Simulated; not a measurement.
# wB97X/6-31G(d) (spherical functions) run of C4H11N (diethylamine)

What is the electronic atomisation energy of C4H11N (diethylamine) at wB97X/6-31G* (spherical functions)? 

The calculation is run with an electronic-structure code.

54 further runs of the same task are left out: 54 set aside as unsound or not needed. Runs told in other sessions of the task aren't counted.

## (1) The molecule

C4H11N has 16 atoms, charge 0, and is taken as a singlet. SMILES: `CCNCC`. The shape is that of a PBE0-D4/def2-TZVP optimisation. This is one conformer, not always the lowest.

Bond lengths: C1–C2 1.524 Å, C2–N3 1.449 Å, N3–C4 1.448 Å, C4–C5 1.514 Å, C1–H6 1.093 Å, C1–H7 1.092 Å, C1–H8 1.094 Å, C2–H9 1.096 Å, C2–H10 1.095 Å, N3–H11 1.014 Å, C4–H12 1.096 Å, C4–H13 1.103 Å, C5–H14 1.092 Å, C5–H15 1.092 Å, C5–H16 1.094 Å. Some angles: C1–C2–N3 116.5°, C2–N3–C4 115.4°, N3–C4–C5 110.7°, C1–C2–H9 109.5°, C1–C2–H10 109.2°, N3–C2–H9 107.5°, N3–C2–H10 107.6°, C2–C1–H6 110.7°, C2–C1–H7 111.9°, C2–C1–H8 110.9°.

## (2) The energy at wB97X/6-31G(d) (spherical functions)

Input file in.yaml:

```yaml
crystal:
  periodic: [false, false, false]
  atoms:
    - symbol: C
      position_ang: [-1.712740, -0.492820, -1.206840]
    - symbol: C
      position_ang: [-0.604440, -1.273510, -0.509700]
    - symbol: "N"
      position_ang: [0.101250, -0.585120, 0.552340]
    - symbol: C
      position_ang: [0.853390, 0.582430, 0.142670]
    - symbol: C
      position_ang: [1.608300, 1.172020, 1.315590]
    - symbol: H
      position_ang: [-2.204300, -1.110860, -1.962930]
    - symbol: H
      position_ang: [-1.330400, 0.399090, -1.708010]
    - symbol: H
      position_ang: [-2.475540, -0.174780, -0.489710]
    - symbol: H
      position_ang: [0.140650, -1.589020, -1.248970]
    - symbol: H
      position_ang: [-1.021550, -2.193680, -0.088140]
    - symbol: H
      position_ang: [-0.543140, -0.336010, 1.294140]
    - symbol: H
      position_ang: [1.562990, 0.261850, -0.629140]
    - symbol: H
      position_ang: [0.231330, 1.368130, -0.318190]
    - symbol: H
      position_ang: [2.272190, 0.426980, 1.758390]
    - symbol: H
      position_ang: [2.203880, 2.033190, 1.004770]
    - symbol: H
      position_ang: [0.918100, 1.512110, 2.093740]
basis:
  gaussian: {orbitals: 6-31G_st_-spherical.json}
hamiltonian: {xc: {name: wB97X}}
accuracy: high
output: {orbitals: {seedname: orbitals}}
```

The basis set 6-31G* is read from a file made from the Basis Set Exchange's data (not shown).

On the command line:

```console
$ dft run in.yaml --threads 1 --pin off --max-ram 3480MiB --events-out events.jsonl --progress --plain --runs-dir runs
```

Log:

```text
Warning: RAYON_NUM_THREADS=1 ignored (pool sized by the plan → 1); use --threads N
Functional definition: wB97X
  name "wB97X"
  parameter omega = 0.3/bohr
  parameter cx = 0.157706
  parameter cx1 = 0.726479
  parameter cx2 = 1.04760
  parameter cx3 = -5.70635
  parameter cx4 = 13.2794
  parameter css1 = -4.33879
  parameter css2 = 18.2308
  parameter css3 = -31.7430
  parameter css4 = 17.2901
  parameter cos1 = 2.37031
  parameter cos2 = -11.3995
  parameter cos3 = 6.58405
  parameter cos4 = -3.78132
  exchange = spin_sum(e_x_unif_sr(omega)*poly(b97_u_x, 1 - cx, cx1, cx2, cx3, cx4)) + cx*exact_x_sr(omega)
      + exact_x_lr(omega)
  correlation = spin_sum(e_c_pw_same_spin*poly(b97_u_same, 1, css1, css2, css3, css4))
      + integral(e_c_pw_opposite_spin*poly(b97_u_opposite, 1, cos1, cos2, cos3, cos4))
2420 factors; integrals over basis functions are off by at most 8.0e-9 eV
406 factors; integrals over basis functions are off by at most 1.8e-9 eV
mean field evaluation 1: about -5812.1958 eV, gradient 3.9e1 eV
mean field evaluation 2: about -5813.9411 eV, gradient 2.9e1 eV
mean field evaluation 4: about -5815.6762 eV, gradient 1.4e0 eV
mean field evaluation 8: about -5815.9418 eV, gradient 3.6e-2 eV
mean field evaluation 16: about -5815.9418 eV, gradient 1.5e-5 eV
mean field -5815.94183079 eV, -213.7319200947 hartree, gradient 3.6e-8 eV, S^2 0.000000; 0 other end points of the search recorded, 0 dependent functions left out
reference -5815.94182826 eV, -213.7319200016 hartree; 21, 21 occupied and 71, 71 virtual orbitals, 2420 factors
Total energy: -5815.94182826 eV, -213.7319200016 hartree
```

It took 44 s on 1 thread of Arm Neoverse V1, shared host; peak memory 0.63 GiB.

## (3) The C atom at the same level

Input file job.yaml:

```yaml
crystal:
  periodic: [false, false, false]
  atoms:
    - {symbol: C, position_ang: [0.000000, 0.000000, 0.000000]}
basis:
  gaussian: {orbitals: 6-31G_st_-spherical.json}
magnetization: {spin_polarized: true, initial_magnetization: 2}
accuracy: high
hamiltonian: {xc: {name: wB97X}}
```

The basis set 6-31G* is read from a file made from the Basis Set Exchange's data (not shown).

Run the same way, it converges to -37.83308 Eh (log not shown).

## (4) The H atom, same level

Input file job.yaml:

```yaml
crystal:
  periodic: [false, false, false]
  atoms:
    - symbol: H
      position_ang: [0.000000, 0.000000, 0.000000]
basis:
  gaussian: {orbitals: "6-31G*"}
magnetization: {spin_polarized: true, initial_magnetization: 1}
hamiltonian: {xc: {name: wB97X}}
accuracy: high
```

Run the same way, it converges to -0.49932 Eh (log not shown).

## (5) The N atom, same level

Input file molecule.yaml:

```yaml
crystal:
  periodic: [false, false, false]
  atoms:
    - {symbol: "N", position_ang: [0.000000, 0.000000, 0.000000]}
basis:
  gaussian: {orbitals: 6-31G_st_-spherical.json}
magnetization: {spin_polarized: true, initial_magnetization: 3}
hamiltonian: {xc: {name: wB97X}}
accuracy: high
```

The basis set 6-31G* is read from a file made from the Basis Set Exchange's data (not shown).

Run the same way, it converges to -54.57213 Eh (log not shown).

## (6) Outcome

At wB97X/6-31G* (spherical functions):

```
                     quantity          value
       molecule: total energy  -213.73192 Eh
        molecule: HOMO energy       -8.41 eV
        molecule: LUMO energy        4.91 eV
      molecule: HOMO–LUMO gap       13.33 eV
         C atom: total energy   -37.83308 Eh
                 C atom: ⟨S²⟩          2.004
         H atom: total energy    -0.49932 Eh
                 H atom: ⟨S²⟩          0.750
         N atom: total energy   -54.57213 Eh
                 N atom: ⟨S²⟩          3.755
electronic atomisation energy      63.537 eV
```

In words: Taking the molecule apart into free atoms costs 63.54 eV (1465 kcal/mol), before zero-point energy and without spin-orbit coupling.
